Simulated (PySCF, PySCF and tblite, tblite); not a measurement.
# C₅H₈N₂: a path driven as rotation about a bond, and NMR exchange

How fast is rotation about a bond in C₅H₈N₂ (`CN(C)/C=C\C#N`), and when do the exchanging lines merge?

Computed with tblite 0.8.0 (tight binding) and PySCF 2.14.0 (DFT, with response routines of our own); each step states its level. Atoms count from 0 throughout.

## 1. The starting structure

15 atoms, charge 0, multiplicity 1; geometry from: force field or distance geometry start.

Bonds of the start (Å): C0–H7 1.10, C0–H8 1.09, C0–H9 1.11, C0–N1 1.46, C2–H10 1.11, C2–H11 1.09, C2–H12 1.10, C3–C4 1.33, C3–H13 1.10, C4–C5 1.42, C4–H14 1.08, C5–N6 1.16, N1–C2 1.47, N1–C3 1.39.

## 2. GFN2-xTB relaxation, start minimum

What the job is given:

```
{"job": {"xc": "GFN2-xTB", "basis": "xTB", "kind": "relax"}, "charge": 0, "multiplicity": 1}
C     -1.087900     0.775900     0.367700
N     -0.383800    -0.386800    -0.154200
C     -1.144300    -1.639400    -0.116000
C      0.988100    -0.402800    -0.393000
C      1.941300     0.529400    -0.357700
C      1.745700     1.901200    -0.060600
N      1.620400     3.030000     0.191900
H     -0.683800     1.089500     1.342300
H     -1.023100     1.608000    -0.337500
H     -2.166800     0.569200     0.517300
H     -2.178000    -1.470000    -0.479100
H     -0.712500    -2.402800    -0.765000
H     -1.203600    -2.027800     0.911500
H      1.326600    -1.416400    -0.649800
H      2.957300     0.250800    -0.600600
```

The run is started by

```bash
$ OMP_NUM_THREADS=1 python ens_run.py task.json out
```

One launch serves the whole session.

The log of the run:

```text
step      E/eV     max force
  0    -559.59875    2.505
  1    -559.61730    3.521
  2    -559.65437    2.122
  3    -559.68830    1.220
  4    -559.70724    0.354
  5    -559.72359    0.358
  6    -559.73680    0.413
  7    -559.74379    0.229
  8    -559.74939    0.242
  9    -559.75257    0.176
 10    -559.75452    0.151
 11    -559.75610    0.137
 12    -559.75836    0.178
 13    -559.76122    0.226
 14    -559.76443    0.185
 15    -559.76733    0.132
 16    -559.76951    0.098
 17    -559.77102    0.107
 18    -559.77201    0.084
 19    -559.77268    0.070
 20    -559.77333    0.081
 21    -559.77404    0.118
 22    -559.77467    0.096
 23    -559.77508    0.058
 24    -559.77536    0.058
 25    -559.77569    0.074
 26    -559.77614    0.097
 27    -559.77661    0.078
 28    -559.77697    0.051
 29    -559.77722    0.039
 30    -559.77746    0.060
 31    -559.77768    0.056
 32    -559.77784    0.028
 33    -559.77793    0.024
 34    -559.77801    0.036
 35    -559.77812    0.042
 36    -559.77826    0.039
 37    -559.77842    0.030
 38    -559.77860    0.039
 39    -559.77887    0.063
 40    -559.77931    0.084
 41    -559.77996    0.081
 42    -559.78069    0.086
 43    -559.78143    0.087
 44    -559.78219    0.085
 45    -559.78292    0.104
 46    -559.78353    0.075
 47    -559.78390    0.045
 48    -559.78409    0.032
 49    -559.78419    0.048
 50    -559.78432    0.031
 51    -559.78445    0.030
 52    -559.78456    0.035
 53    -559.78471    0.038
 54    -559.78484    0.035
 55    -559.78495    0.021
 56    -559.78502    0.016
 57    -559.78507    0.018
 58    -559.78511    0.015
 59    -559.78513    0.012
 60    -559.78515    0.011
 61    -559.78516    0.011
 62    -559.78518    0.013
 63    -559.78521    0.011
 64    -559.78523    0.011
 65    -559.78524    0.026
 66    -559.78526    0.028
 67    -559.78527    0.018
 68    -559.78537    0.030
 69    -559.78543    0.032
 70    -559.78549    0.028
 71    -559.78555    0.024
 72    -559.78561    0.027
 73    -559.78565    0.021
 74    -559.78568    0.011
 75    -559.78569    0.010
 76    -559.78571    0.015
 77    -559.78573    0.016
 78    -559.78575    0.012
 79    -559.78578    0.013
 80    -559.78580    0.015
 81    -559.78583    0.017
 82    -559.78590    0.020
 83    -559.78604    0.024
 84    -559.78626    0.032
 85    -559.78636    0.046
 86    -559.78638    0.035
 87    -559.78654    0.024
 88    -559.78660    0.020
 89    -559.78667    0.018
 90    -559.78669    0.016
 91    -559.78673    0.012
 92    -559.78675    0.013
 93    -559.78678    0.013
 94    -559.78680    0.015
 95    -559.78683    0.016
 96    -559.78685    0.012
 97    -559.78686    0.008
 98    -559.78687    0.007
 99    -559.78688    0.006
100    -559.78688    0.003
101    -559.78688    0.001
```

The energy fell by 0.188 eV, and the atoms moved 0.21 Å (root mean square).

## 3. Relaxed scan, rotation

What the job is given:

```
{"job": {"xc": "GFN2-xTB", "basis": "xTB", "coordinate": [["t", [1, 3, 4, 5], 0.25], ["t", [1, 3, 4, 14], 0.25], ["t", [13, 3, 4, 5], 0.25], ["t", [13, 3, 4, 14], 0.25]], "kind": "drive"}, "charge": 0, "multiplicity": 1}
C     -1.025046     0.772516     0.343006
N     -0.386101    -0.410962    -0.174322
C     -1.130672    -1.635446    -0.036291
C      0.930000    -0.440400    -0.469119
C      1.837728     0.562033    -0.433336
C      1.654884     1.875373     0.000075
N      1.581601     2.969796     0.352421
H     -0.821114     0.911901     1.410032
H     -0.668562     1.651130    -0.190514
H     -2.101682     0.686803     0.200114
H     -2.097601    -1.539222    -0.535911
H     -0.587133    -2.461953    -0.489421
H     -1.310884    -1.872984     1.018315
H      1.276037    -1.407818    -0.812359
H      2.844133     0.347223    -0.765457
```

The log of the run:

```text
point  coordinate     E/eV
  0    -73.400     -559.73090
  1    -59.500     -559.55488
  2    -45.700     -559.25266
  3    -31.600     -558.83824
  4    -16.700     -558.33588
  5     -1.400     -557.82665
  6     22.400     -558.45317
  7     36.700     -558.94755
  8     50.900     -559.33728
  9     64.800     -559.61352
 10     78.600     -559.76447
 11     92.300     -559.78550
```

The highest point is number 5, 43.9 kcal/mol above the first.

## 4. Nudged elastic band, leg 1

The job, as its differences from that of step 3:

```diff
@@ -1,2 +1,2 @@
-{"job": {"xc": "GFN2-xTB", "basis": "xTB", "coordinate": [["t", [1, 3, 4, 5], 0.25], ["t", [1, 3, 4, 14], 0.25], ["t", [13, 3, 4, 5], 0.25], ["t", [13, 3, 4, 14], 0.25]], "kind": "drive"}, "charge": 0, "multiplicity": 1}
+{"job": {"xc": "GFN2-xTB", "basis": "xTB", "kind": "neb"}, "charge": 0, "multiplicity": 1}
 C     -1.025046     0.772516     0.343006
```

The log of the run:

```text
image   E - E0 / eV
  0       0.0000
  1       0.0730
  2       0.5117
  3       2.1654
  4       0.3879
  5       0.0634
  6      -0.0088
```

The run did not converge, so its numbers are no properties of the molecule.

## 5. Saddle search, leg 1

What the job is given:

```
{"job": {"xc": "GFN2-xTB", "basis": "xTB", "kind": "saddle"}, "charge": 0, "multiplicity": 1}
C     -1.042610     0.824359    -0.138864
N     -0.332154    -0.422937    -0.261028
C     -0.998723    -1.561404     0.325771
C      0.952360    -0.460468    -0.622019
C      1.724124     0.735517    -0.665791
C      1.745476     1.319770     0.595158
N      1.967891     1.696960     1.669317
H     -0.918474     1.260397     0.856816
H     -0.648963     1.531568    -0.868723
H     -2.101796     0.651324    -0.326773
H     -2.001122    -1.657956    -0.093514
H     -0.437716    -2.469643     0.113826
H     -1.082294    -1.445137     1.409608
H      1.381137    -1.450578    -0.529944
H      1.792865     1.448228    -1.463842
```

The log of the run:

```text
step      E/eV     max force
  0    -557.82665   1.0723
  1    -557.84896   1.0414
  2    -557.81217   1.0449
  3    -557.72204   1.1189
  4    -557.60745   1.2953
  5    -557.62774   1.2291
  6    -557.54597   0.8630
  7    -557.48660   0.5366
  8    -557.53581   1.2999
  9    -557.51359   0.4295
 10    -557.53668   0.2872
 11    -557.56308   0.3010
 12    -557.57850   0.3531
 13    -557.58839   0.3031
 14    -557.59574   0.2887
 15    -557.59769   0.4145
 16    -557.60012   0.1363
 17    -557.60006   0.2439
 18    -557.60207   0.0337
 19    -557.60346   0.0685
 20    -557.60274   0.0094
 21    -557.60361   0.0142
 22    -557.60454   0.0290
 23    -557.60558   0.0393
 24    -557.60678   0.0374
 25    -557.60874   0.0384
 26    -557.61074   0.0422
 27    -557.61298   0.0642
 28    -557.61533   0.0759
 29    -557.61781   0.0850
 30    -557.62052   0.0880
 31    -557.62341   0.0704
 32    -557.62734   0.1111
 33    -557.63211   0.1169
 34    -557.63703   0.1167
 35    -557.64209   0.1121
 36    -557.64924   0.1097
 37    -557.65478   0.3207
 38    -557.65337   0.0652
 39    -557.65721   0.1094
 40    -557.66010   0.1357
 41    -557.66200   0.0988
 42    -557.66238   0.0410
 43    -557.66241   0.0054
 44    -557.66241   0.0024
lowest wavenumbers (cm-1): -2473.8 76.8 98.6 138.1 187.8 259.0
```

Point group C1; 1 imaginary mode, 2474i cm⁻¹, carried by H14, H13. Steps downhill from it reached both ends.

## 6. Shieldings, start: PBE0/pcSseg-1

What the job is given:

```
{"job": {"kind": "nmr", "xc": "PBE0", "basis": "pcSseg-1", "pop": false}, "charge": 0, "multiplicity": 1}
C     -1.025046     0.772516     0.343006
N     -0.386101    -0.410962    -0.174322
C     -1.130672    -1.635446    -0.036291
C      0.930000    -0.440400    -0.469119
C      1.837728     0.562033    -0.433336
C      1.654884     1.875373     0.000075
N      1.581601     2.969796     0.352421
H     -0.821114     0.911901     1.410032
H     -0.668562     1.651130    -0.190514
H     -2.101682     0.686803     0.200114
H     -2.097601    -1.539222    -0.535911
H     -0.587133    -2.461953    -0.489421
H     -1.310884    -1.872984     1.018315
H      1.276037    -1.407818    -0.812359
H      2.844133     0.347223    -0.765457
```

The log of the run:

```text
coarse grid: 12520 points
cycle   1  E = -304.3109367636  dE =  9.943e-01  |g| = 4.672e-01  |ddm| = 3.486e+00
cycle   2  E = -304.1657664854  dE =  1.452e-01  |g| = 9.233e-01  |ddm| = 1.420e+00
cycle   3  E = -304.3672562759  dE = -2.015e-01  |g| = 1.321e-01  |ddm| = 9.500e-01
cycle   4  E = -304.3710420092  dE = -3.786e-03  |g| = 5.013e-02  |ddm| = 1.337e-01
cycle   5  E = -304.3714471626  dE = -4.052e-04  |g| = 2.775e-02  |ddm| = 5.571e-02
cycle   6  E = -304.3716277291  dE = -1.806e-04  |g| = 3.447e-03  |ddm| = 2.499e-02
cycle   7  E = -304.3716303639  dE = -2.635e-06  |g| = 1.258e-03  |ddm| = 3.711e-03
final grid: 121000 points
cycle   8  E = -304.4102355579  dE = -3.079e-05  |g| = 7.456e-03  |ddm| = 2.621e-02
cycle   9  E = -304.4102307845  dE =  4.773e-06  |g| = 8.758e-03  |ddm| = 1.339e-02
cycle  10  E = -304.4102487948  dE = -1.801e-05  |g| = 1.924e-03  |ddm| = 7.937e-03
cycle  11  E = -304.4102496521  dE = -8.573e-07  |g| = 2.351e-04  |ddm| = 1.714e-03
cycle  12  E = -304.4102496627  dE = -1.053e-08  |g| = 9.489e-05  |ddm| = 2.092e-04
cycle  13  E = -304.4102496644  dE = -1.771e-09  |g| = 3.317e-05  |ddm| = 8.503e-05
cycle  14  E = -304.4102496646  dE = -2.017e-10  |g| = 1.677e-05  |ddm| = 3.180e-05
converged SCF energy = -304.4102496646

GIAO shielding tensors (ppm)
atom      isotropic    diamagn.    paramagn.     s11        s22        s33       span
  0 C      148.495     249.405    -100.910    128.948    136.864    179.672     50.724
  1 N      164.996     330.996    -166.000     85.183    192.251    217.556    132.373
  2 C      140.108     245.477    -105.370    107.487    126.480    186.356     78.870
  3 C       32.378     253.191    -220.814    -76.845     50.946    123.032    199.877
  4 C      122.795     255.113    -132.318     57.868    144.106    166.411    108.544
  5 C       61.547     259.353    -197.806    -54.028    -48.559    287.227    341.255
  6 N      -47.357     340.930    -388.287   -220.383   -141.630    219.941    440.325
  7 H       28.543      32.082      -3.539     25.097     26.195     34.336      9.239
  8 H       26.988      33.086      -6.097     21.264     27.161     32.540     11.276
  9 H       29.273      31.463      -2.190     25.089     28.051     34.680      9.592
 10 H       28.804      29.507      -0.703     24.699     26.696     35.017     10.317
 11 H       28.940      29.989      -1.050     25.349     27.243     34.226      8.877
 12 H       28.639      29.569      -0.930     24.631     26.319     34.966     10.334
 13 H       25.699      31.907      -6.208     22.824     25.041     29.232      6.408
 14 H       27.911      27.926      -0.015     23.533     28.890     31.310      7.776
```

It took 12 s on 1 thread of Arm Neoverse V2, shared host; peak memory 0.74 GiB.

Key values: HOMO -6.15 eV, LUMO -0.41 eV; dipole 6.03 D.

(Continued in part 2 of 2.)
